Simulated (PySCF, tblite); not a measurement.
# C₅H₁₁FGe₂: geometry, infrared bands and NMR shifts

Wanted: the infrared bands and NMR shifts of C₅H₁₁FGe₂ (`C[C]1=[C](CF)[GeH2][CH2][GeH2]1`), by calculation.

Programs: tblite 0.8.0 and PySCF 2.14.0, with density-fitted response routines of our own. Each step states its level of theory. These are calculated values for one molecule in the gas phase, unless marked as measured. Atoms count from 0, in the outputs and in this text.

**1. The molecule as given**

19 atoms, charge 0, multiplicity 1; geometry from: force field or distance geometry start.

Bonds of the start (Å): C0–C1 1.50, C1–C2 1.30, C2–C3 1.52, C3–F4 1.38, C2–Ge5 1.88, Ge5–C6 1.98, C6–Ge7 1.94, Ge7–C1 1.92, C0–H8 1.09, C0–H9 1.11, C0–H10 1.12, C3–H11 1.12, C3–H12 1.09, Ge5–H13 1.56, Ge5–H14 1.52, C6–H15 1.12, C6–H16 1.09, Ge7–H17 1.55, Ge7–H18 1.54.

**2. Relaxing the molecule with GFN2-xTB**

Job settings and geometry (Å):

```
{"job": {"kind": "relax", "xc": "GFN2-xTB", "basis": "xTB"}, "charge": 0, "multiplicity": 1}
C     -1.494700     1.699600    -0.089800
C     -0.376800     0.706900    -0.113100
C     -0.538300    -0.582900    -0.084800
C     -1.916400    -1.218100    -0.062900
F     -2.108800    -2.011100     1.048700
Ge     1.053600    -1.591900    -0.111800
C      2.283100    -0.287700     0.724700
Ge     1.464700     1.244100    -0.144600
H     -2.353400     1.380600     0.498400
H     -1.740500     1.941100    -1.149600
H     -1.070400     2.642500     0.346000
H     -1.963100    -1.875000    -0.973100
H     -2.734600    -0.509100    -0.164100
H      1.460200    -1.763000    -1.604900
H      1.018100    -2.903900     0.651100
H      2.103500    -0.288600     1.829300
H      3.320200    -0.456200     0.434100
H      1.869700     1.310700    -1.643300
H      1.714300     2.571100     0.602100
```

Started as:

```sh
> OMP_NUM_THREADS=1 python probes_run.py task.json out
```

This one command runs all jobs of the session in turn.

The log of the run:

```text
step      E/eV     max force
  0    -675.45495    2.626
  1    -675.63834    1.403
  2    -675.71010    0.576
  3    -675.74710    0.429
  4    -675.79423    0.435
  5    -675.81781    0.337
  6    -675.83643    0.267
  7    -675.84952    0.239
  8    -675.86568    0.277
  9    -675.87718    0.258
 10    -675.88400    0.157
 11    -675.88804    0.148
 12    -675.89178    0.133
 13    -675.89607    0.203
 14    -675.90056    0.215
 15    -675.90478    0.178
 16    -675.90901    0.176
 17    -675.91376    0.179
 18    -675.91924    0.168
 19    -675.92557    0.182
 20    -675.93240    0.204
 21    -675.93917    0.225
 22    -675.94604    0.184
 23    -675.95262    0.194
 24    -675.95780    0.168
 25    -675.96163    0.131
 26    -675.96444    0.116
 27    -675.96664    0.108
 28    -675.96898    0.138
 29    -675.97206    0.167
 30    -675.97601    0.157
 31    -675.98044    0.145
 32    -675.98483    0.182
 33    -675.98922    0.188
 34    -675.99401    0.160
 35    -675.99961    0.185
 36    -676.00642    0.225
 37    -676.01000    0.326
 38    -676.02156    0.236
 39    -676.03279    0.227
 40    -676.05049    0.301
 41    -676.06011    0.282
 42    -676.06872    0.221
 43    -676.07634    0.225
 44    -676.07979    0.192
 45    -676.08609    0.181
 46    -676.09014    0.178
 47    -676.09415    0.353
 48    -676.10071    0.289
 49    -676.10678    0.213
 50    -676.11540    0.228
 51    -676.11825    0.184
 52    -676.12212    0.138
 53    -676.12799    0.195
 54    -676.13042    0.124
 55    -676.13347    0.107
 56    -676.13681    0.080
 57    -676.13753    0.076
 58    -676.13828    0.055
 59    -676.13911    0.049
 60    -676.13944    0.042
 61    -676.13976    0.036
 62    -676.14003    0.032
 63    -676.14021    0.031
 64    -676.14042    0.029
 65    -676.14056    0.021
 66    -676.14064    0.017
 67    -676.14069    0.013
 68    -676.14072    0.010
```

Along the way: (not every step is listed)

| step | energy from step 0 (eV) | largest force (eV/Å) |
| --- | --- | --- |
| 0 | 0.0000 | 2.6259 |
| 1 | -0.1834 | 1.4031 |
| 2 | -0.2551 | 0.5764 |
| 3 | -0.2921 | 0.4285 |
| 4 | -0.3393 | 0.4351 |
| 5 | -0.3629 | 0.3367 |
| 6 | -0.3815 | 0.2666 |
| 7 | -0.3946 | 0.2395 |
| 8 | -0.4107 | 0.2766 |
| 13 | -0.4411 | 0.2034 |
| 18 | -0.4643 | 0.1683 |
| 23 | -0.4977 | 0.1940 |
| 28 | -0.5140 | 0.1381 |
| 33 | -0.5343 | 0.1882 |
| 38 | -0.5666 | 0.2362 |
| 43 | -0.6214 | 0.2248 |
| 48 | -0.6458 | 0.2892 |
| 53 | -0.6730 | 0.1947 |
| 58 | -0.6833 | 0.0550 |
| 63 | -0.6853 | 0.0315 |
| 64 | -0.6855 | 0.0293 |
| 65 | -0.6856 | 0.0214 |
| 66 | -0.6857 | 0.0173 |
| 67 | -0.6857 | 0.0133 |
| 68 | -0.6858 | 0.0104 |

Close pairs (by a distance rule), those that changed most:

| bond | before (Å) | after (Å) | change (Å) |
| --- | --- | --- | --- |
| C2–Ge5 | 1.885 | 1.961 | +0.076 |
| Ge5–H13 | 1.557 | 1.503 | -0.053 |
| C1–Ge7 | 1.919 | 1.968 | +0.050 |
| Ge7–H17 | 1.554 | 1.510 | -0.044 |
| C6–Ge7 | 1.942 | 1.976 | +0.034 |
| C0–H10 | 1.122 | 1.089 | -0.033 |
| C1–C2 | 1.300 | 1.332 | +0.032 |
| C6–H15 | 1.119 | 1.087 | -0.032 |

The final coordinates are the input of the step that follows.

**3. Harmonic vibrations with GFN2-xTB**

Job settings and geometry (Å):

```
{"job": {"kind": "ir", "xc": "GFN2-xTB", "basis": "xTB"}, "charge": 0, "multiplicity": 1}
C     -1.504420     1.771380    -0.344239
C     -0.404731     0.779949    -0.118469
C     -0.589375    -0.537036    -0.037081
C     -1.905250    -1.232530    -0.141466
F     -1.672716    -2.595825    -0.069502
Ge     0.967599    -1.698046     0.236139
C      2.398228    -0.334606     0.422569
Ge     1.465168     1.368106     0.057128
H     -2.436999     1.450877     0.118545
H     -1.680635     1.889415    -1.414307
H     -1.222853     2.743905     0.057041
H     -2.410074    -1.048047    -1.096114
H     -2.578132    -0.984600     0.687912
H      1.181745    -2.613577    -0.936981
H      0.812999    -2.565123     1.455481
H      2.816621    -0.341099     1.425959
H      3.216811    -0.505232    -0.270809
H      1.941127     2.063522    -1.195884
H      1.595084     2.397820     1.156615
```

The log of the run:

```text
mode    cm-1     km/mol
  1     -46.4      0.42
  2      48.7      2.85
  3      68.1      2.09
  4     109.8      2.45
  5     155.7      8.91
  6     208.4      1.15
  7     215.2      0.82
  8     242.4      0.07
  9     268.8     19.12
 10     360.5      0.65
 11     403.4     11.08
 12     415.0     64.73
 13     453.5      0.83
 14     484.7      1.91
 15     552.9     33.07
 16     560.4     44.91
 17     576.6     44.97
 18     598.8      0.79
 19     637.2     12.83
 20     695.9    242.95
 21     702.7    328.52
 22     710.7     50.61
 23     832.7    402.53
 24     851.2     55.63
 25     934.8      9.50
 26     962.3      0.26
 27     996.5     81.95
 28    1008.1      2.18
 29    1030.1     15.09
 30    1046.8     48.34
 31    1089.1      5.38
 32    1159.7      9.13
 33    1181.8      2.21
 34    1286.4      9.96
 35    1395.6      4.48
 36    1423.3      1.28
 37    1429.2      1.40
 38    1475.5      4.05
 39    1480.4      5.58
 40    1656.2     14.64
 41    1893.0    399.29
 42    1943.3    351.24
 43    1958.5    499.21
 44    2005.3    552.03
 45    2909.7     25.50
 46    2924.2     22.92
 47    2983.1     20.53
 48    2990.2     29.30
 49    3002.2     11.45
 50    3006.5     32.73
 51    3009.0     24.14
```

The strongest bands and the atoms that carry them (share of the mass-weighted mode):

| cm⁻¹ | km/mol | atoms |
| --- | --- | --- |
| 696 | 242.9 | H14 27 %, H18 20 %, C6 20 %, H15 16 % |
| 703 | 328.5 | H13 25 %, H17 20 %, C6 16 %, H16 11 % |
| 833 | 402.5 | H14 37 %, H13 37 %, H18 11 %, H17 11 % |
| 996 | 82.0 | C3 47 %, F4 32 % |
| 1893 | 399.3 | H18 59 %, H17 40 % |
| 1943 | 351.2 | H14 54 %, H13 45 % |
| 1958 | 499.2 | H17 59 %, H18 39 % |
| 2005 | 552.0 | H13 54 %, H14 45 % |

**4. Shielding tensors: PBE0/pcSseg-1**

Same as in step 3 but for these lines:

```diff
@@ -1,2 +1,2 @@
-{"job": {"kind": "ir", "xc": "GFN2-xTB", "basis": "xTB"}, "charge": 0, "multiplicity": 1}
+{"job": {"kind": "nmr", "xc": "PBE0", "basis": "pcSseg-1"}, "charge": 0, "multiplicity": 1}
 C     -1.504420     1.771380    -0.344239
```

Method: GIAO PBE0/pcSseg-1 NMR shielding, non-relativistic, gas phase.

The log of the run:

```text
coarse grid: 73224 points
cycle   1  E = -4449.5071550561  dE = -4.961e-01  |g| = 1.302e+00  |ddm| = 4.271e+00
cycle   2  E = -4449.4323446467  dE =  7.481e-02  |g| = 1.387e+00  |ddm| = 1.465e+00
cycle   3  E = -4449.6439253208  dE = -2.116e-01  |g| = 1.499e-01  |ddm| = 9.558e-01
cycle   4  E = -4449.6471335304  dE = -3.208e-03  |g| = 7.176e-02  |ddm| = 1.497e-01
cycle   5  E = -4449.6480811619  dE = -9.476e-04  |g| = 1.575e-02  |ddm| = 6.526e-02
cycle   6  E = -4449.6481394741  dE = -5.831e-05  |g| = 4.844e-03  |ddm| = 1.842e-02
cycle   7  E = -4449.6481444698  dE = -4.996e-06  |g| = 8.795e-04  |ddm| = 5.319e-03
final grid: 152816 points
cycle   8  E = -4449.6481225336  dE =  3.669e-08  |g| = 1.191e-03  |ddm| = 3.919e-03
cycle   9  E = -4449.6481221077  dE =  4.259e-07  |g| = 1.828e-03  |ddm| = 2.971e-03
cycle  10  E = -4449.6481228670  dE = -7.593e-07  |g| = 1.887e-04  |ddm| = 1.763e-03
cycle  11  E = -4449.6481228758  dE = -8.808e-09  |g| = 4.611e-05  |ddm| = 2.352e-04
cycle  12  E = -4449.6481228763  dE = -4.657e-10  |g| = 8.796e-06  |ddm| = 4.767e-05
converged SCF energy = -4449.6481228763

GIAO shielding tensors (ppm)
atom      isotropic    diamagn.    paramagn.     s11        s22        s33       span
  0 C      167.012     246.925     -79.913    148.980    165.989    186.067     37.087
  1 C       33.719     262.873    -229.154    -63.086      6.586    157.657    220.743
  2 C       23.565     263.929    -240.365    -63.526     21.454    112.766    176.292
  3 C       96.813     242.988    -146.174     61.366     82.359    146.715     85.349
  4 F      407.041     473.467     -66.426    338.761    400.010    482.352    143.591
  5 Ge    1418.805    2754.583   -1335.778   1190.109   1475.923   1590.383    400.274
  6 C      202.750     255.429     -52.679    197.952    202.882    207.417      9.465
  7 Ge    1403.110    2755.077   -1351.967   1141.771   1456.820   1610.738    468.967
  8 H       29.839      30.350      -0.511     24.808     29.296     35.413     10.604
  9 H       29.796      29.179       0.617     26.099     27.069     36.220     10.121
 10 H       29.561      29.695      -0.134     23.852     29.941     34.891     11.039
 11 H       26.203      29.329      -3.126     21.067     27.930     29.611      8.544
 12 H       26.097      29.168      -3.071     21.199     27.579     29.514      8.315
 13 H       26.863      29.630      -2.767     19.635     22.386     38.569     18.935
 14 H       26.767      29.546      -2.778     19.257     22.488     38.557     19.300
 15 H       31.648      30.329       1.319     24.849     28.000     42.096     17.247
 16 H       31.645      30.102       1.543     24.941     27.880     42.114     17.173
 17 H       26.984      29.746      -2.762     20.258     22.017     38.679     18.421
 18 H       27.026      29.766      -2.740     20.207     22.050     38.821     18.613
```

It took 2.2 min on 1 thread of Arm Neoverse N1, shared host; peak memory 1.1 GiB.

Shifts follow as δ = σ(reference) − σ, with reference shieldings (ppm) from runs at the same level and on the same kind of geometry: 1H TMS 31.72, 13C TMS 186.9, 19F CFCl3 170.9, 73Ge GeMe4 1331. The references are single molecules in the gas phase, so shifts against H2O, NH3, PH3, H3PO4 or CFCl3 are not on the usual liquid scales and can be off by tens of ppm. Atoms listed in one row are averaged.

| atoms | environment | σ (ppm) | δ (ppm) |
| --- | --- | --- | --- |
| C2 | fully substituted alkene carbon | 23.6 | 163.4 |
| C1 | fully substituted alkene carbon | 33.7 | 153.2 |
| C3 | allylic sp3 CH2 bonded to F | 96.8 | 90.1 |
| C0 | allylic methyl carbon | 167.0 | 19.9 |
| C6 | sp3 CH2 bonded to 2 Ge | 202.8 | -15.8 |
| H11, H12 | hydrogen on an allylic sp3 CH2 bonded to F | 26.15 | 5.57 |
| H13, H14 | hydrogen on a germanium bonded to 2 C, in a 5-membered ring | 26.82 | 4.90 |
| H17, H18 | hydrogen on a germanium bonded to 2 C, in a 5-membered ring | 27.01 | 4.71 |
| H8, H9, H10 | hydrogen on an allylic methyl carbon | 29.73 | 1.98 |
| H15, H16 | hydrogen on an sp3 CH2 bonded to 2 Ge | 31.65 | 0.07 |
| F4 | fluorine on an sp3 carbon | 407.0 | -236.1 |
| Ge7 | germanium bonded to 2 C, 2 H, in a 5-membered ring | 1403 | -72 |
| Ge5 | germanium bonded to 2 C, 2 H, in a 5-membered ring | 1419 | -88 |

Charges from the same density, by scheme (e):

| atoms | Mulliken | IAO | Hirshfeld | ESP fit |
| --- | --- | --- | --- | --- |
| C0 | -0.17 | -0.42 | -0.12 | -0.49 |
| C1 | -0.51 | -0.21 | -0.08 | -0.02 |
| C2 | -0.57 | -0.25 | -0.11 | -0.07 |
| C3 | 0.30 | 0.03 | 0.02 | -0.06 |
| F4 | -0.34 | -0.33 | -0.11 | -0.22 |
| Ge5 | 0.58 | 0.63 | 0.31 | 0.33 |
| C6 | -0.74 | -0.76 | -0.24 | -0.62 |
| Ge7 | 0.56 | 0.62 | 0.32 | 0.35 |

Mayer bond orders: C0–C1 1.11, C1–C2 1.72, C2–C3 1.06, C3–F4 0.86, C2–Ge5 0.82, Ge5–C6 0.92, C6–Ge7 0.95, Ge7–C1 0.84.

Ring of atoms C1, C2, Ge5, C6, Ge7: NICS(0) -3.7, NICS(1) -3.2, NICS(1)zz 0.3 ppm (means of both faces).

Orbitals, density, ELF and potential are computed afterwards from the orbital file.

Frontier orbitals at PBE0/pcSseg-1, with the share of their density that lies nearest to each atom:

| orbital | energy (eV) | lies on |
| --- | --- | --- |
| HOMO | -7.28 | C1, C2 about 32 % each |
| LUMO | -0.28 | C1, C2 about 32 % each |

ELF in a plane through or near 8 of the atoms.

Ten even steps from '0' (0.00) to '9' (0.98):
```
0000000000000000000000000000
0000000000000000000000000000
0000000000000000000000000000
0000000003520000000000000000
0000000059990001221000000000
0000000059991012343100000000
0000001246861131531210000000
0000026774386863671431000000
0000058996782393117854200000
0000014531265541277346510000
0000000000252452277146410000
0000000243792293216853100000
0000001471776663371421000000
0000000133651021331200000000
0000000016648302343100000000
0000000038858400221000000000
0000000025664100000000000000
0000000000100000000000000000
0000000000000000000000000000
0000000000000000000000000000
```
The map spans 11.6 Å across and 10.8 Å up, centred on the molecule. Atoms in the plane (x, y in Å): C0 (-1.8, 1.5), C1 (-0.5, 0.7), C2 (-0.5, -0.6), C3 (-1.7, -1.5), F4 (-1.3, -2.8), Ge5 (1.2, -1.5), C6 (2.5, 0.0), Ge7 (1.2, 1.6).

log10 of the density (e/Å³) in the same plane.

Values, 10 rows by 14 columns:
```
-4.0 -4.0 -4.0 -4.0 -4.0 -4.0 -4.0 -4.0 -4.0 -4.0 -4.0 -4.0 -4.0 -4.0
-4.0 -4.0 -4.0 -3.9 -3.2 -3.0 -3.3 -2.9 -2.6 -2.7 -3.3 -4.0 -4.0 -4.0
-4.0 -4.0 -3.5 -2.3 -1.4 -0.8 -1.6 -1.7 -1.0 -1.3 -2.2 -3.0 -4.0 -4.0
-4.0 -4.0 -2.7 -1.4 -0.3  0.2 -0.8 -0.6  1.0 -0.3 -1.5 -2.3 -3.4 -4.0
-4.0 -3.9 -2.4 -0.9 -0.1  0.0  0.9  0.0  0.1 -0.1 -0.4 -1.2 -2.3 -3.7
-4.0 -4.0 -3.0 -1.9 -1.3 -0.6  0.4 -0.2 -0.6  0.1  0.1 -0.7 -2.1 -3.5
-4.0 -4.0 -2.7 -1.2 -0.1  1.3 -0.1 -0.2  2.0  0.0 -1.1 -1.8 -2.8 -4.0
-4.0 -4.0 -3.3 -2.1 -0.9  0.8  0.3 -1.1 -0.6 -0.9 -1.9 -2.8 -4.0 -4.0
-4.0 -4.0 -4.0 -3.1 -1.6 -0.4 -0.8 -2.0 -1.9 -2.1 -2.7 -3.5 -4.0 -4.0
-4.0 -4.0 -4.0 -4.0 -4.0 -3.3 -3.6 -3.9 -3.5 -3.7 -4.0 -4.0 -4.0 -4.0
```
The map spans 11.6 Å across and 10.8 Å up, centred on the molecule. Atoms in the plane (x, y in Å): C0 (-1.8, 1.5), C1 (-0.5, 0.7), C2 (-0.5, -0.6), C3 (-1.7, -1.5), F4 (-1.3, -2.8), Ge5 (1.2, -1.5), C6 (2.5, 0.0), Ge7 (1.2, 1.6).

On the surface of density 0.002 e/bohr³ the electrostatic potential runs from -1.01 V near F4 to 1.01 V near H12.

**5. What came out**

| quantity | value |
| --- | --- |
| strongest single infrared mode (GFN2-xTB) | 2005 cm⁻¹, 552 km/mol |
| zero-point energy (GFN2-xTB) | 83.4 kcal/mol |
| 13C shifts against TMS (PBE0/pcSseg-1) | 163.4, 153.2, 90.1, 19.9, -15.8 ppm |
| 1H shifts against TMS (PBE0/pcSseg-1, means over atoms taken as alike) | 5.57, 4.90, 4.71, 1.98, 0.07 ppm |
| 19F shifts against CFCl3 (PBE0/pcSseg-1) | -236.1 ppm |
| 73Ge shifts against GeMe4 (PBE0/pcSseg-1) | -72, -88 ppm |
| surface potential, least and greatest | -1.01 V and 1.01 V |

What this shows: Relaxing lowered the energy by 0.686 eV in 68 steps; the close pair that moved most is C2–Ge5, from 1.885 to 1.961 Å. The lowest mode is imaginary (46i cm⁻¹), so the xTB geometry is not a minimum. The strongest single mode, at 2005 cm⁻¹, moves mainly H13 and H14. Unscaled tight-binding wavenumbers are off by several per cent, some by more. Its intensities can rank the bands wrongly. H11, H12 (mean) (hydrogen on an allylic sp3 CH2 bonded to F) lies farthest downfield among hydrogen, at 5.57 ppm; its carbon carries F, hence the downfield position. At PBE0/pcSseg-1: Shielding is most anisotropic at Ge7 (span 469 ppm, paramagnetic term -1352 ppm). Spin-orbit coupling is left out, which matters for shieldings and couplings at and beside the heavy atoms.
